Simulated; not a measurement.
# Ga3Sn: the cost of one run

Computed with an electronic-structure code (DFT PBEsol, scalar-relativistic, plane waves, PAW, unless a step's input says otherwise).

1 further run of the same task is left out (set aside as unsound or not needed). Runs told in other sessions of the task aren't counted.

## Step 1: Starting point

Symmetry: I4/mmm, No. 139, tetragonal system. Conventional cell: a = 3.862 Å, b = 3.862 Å, c = 9.038 Å, α = 90.00°, β = 90.00°, γ = 90.00°. Around Zr (site symmetry 4/mmm) lie 12 Ga at 2.73 to 2.97 Å. Ga (site symmetry 4/mmm) is surrounded by 4 Zr at 2.73 Å and 8 Ga at 2.97 Å. Ga (site symmetry -4m2) has 8 Ga at 2.73 to 2.97 Å and 4 Zr at 2.97 Å in its first shell of neighbours.

As a file:

```cif
data_structure
_symmetry_space_group_name_H-M 'P 1'
_symmetry_Int_Tables_number 1
_cell_length_a 5.2799
_cell_length_b 5.2799
_cell_length_c 5.2799
_cell_angle_alpha 137.097
_cell_angle_beta 137.097
_cell_angle_gamma 62.288
_cell_volume 67.39
loop_
_atom_site_label
_atom_site_type_symbol
_atom_site_fract_x
_atom_site_fract_y
_atom_site_fract_z
_atom_site_occupancy
Zr1 Zr 0.00000 0.00000 0.00000 1
Ga1 Ga 0.50000 0.50000 0.00000 1
Ga2 Ga 0.75000 0.25000 0.50000 1
Ga3 Ga 0.25000 0.75000 0.50000 1
```

This cell was relaxed beforehand with the same method: volume 16.85 Å³/atom, gap on the mesh none (metal).

## Step 2: Zr → Sn: the starting cell

Ga3Sn starts from the relaxed positions of ZrGa3, with all lengths scaled by 0.955, a guess from tabulated radii.

## Step 3: Probe: one point at the start (Ga3Sn)

input.yaml

```yaml
crystal:
  lattice:
    - [-1.8436417647, 1.8436417647, 4.3146743641]
    - [1.8436417647, -1.8436417647, 4.3146743641]
    - [1.8436417647, 1.8436417647, -4.3146743641]
  atoms:
    - { symbol: Sn, position: [0.0, 0.0, 0.0] }
    - { symbol: Ga, position: [0.5, 0.5, 0.0] }
    - { symbol: Ga, position: [0.75, 0.25, 0.5] }
    - { symbol: Ga, position: [0.25, 0.75, 0.5] }
basis:
  ecutwfc: 420
kpoints:
  mp_grid: { grid: [8, 8, 8] }
hamiltonian:
  xc: pbesol
scf:
  occupations: { method: gaussian, width: 0.1 }
output:
  forces: true
  stress: true
  eigenvalues: true
```

The run is started by

```sh
$ dft run input.yaml --threads 1 --pin off --max-ram 2560MiB --backend cpu --events-out ev --progress --plain --runs-dir out
```

**Question.** How long does this run take on 1 thread of Arm Neoverse V1, shared host, and how much memory does it need?

About 7.9 s, with a peak of 0.4 GiB.
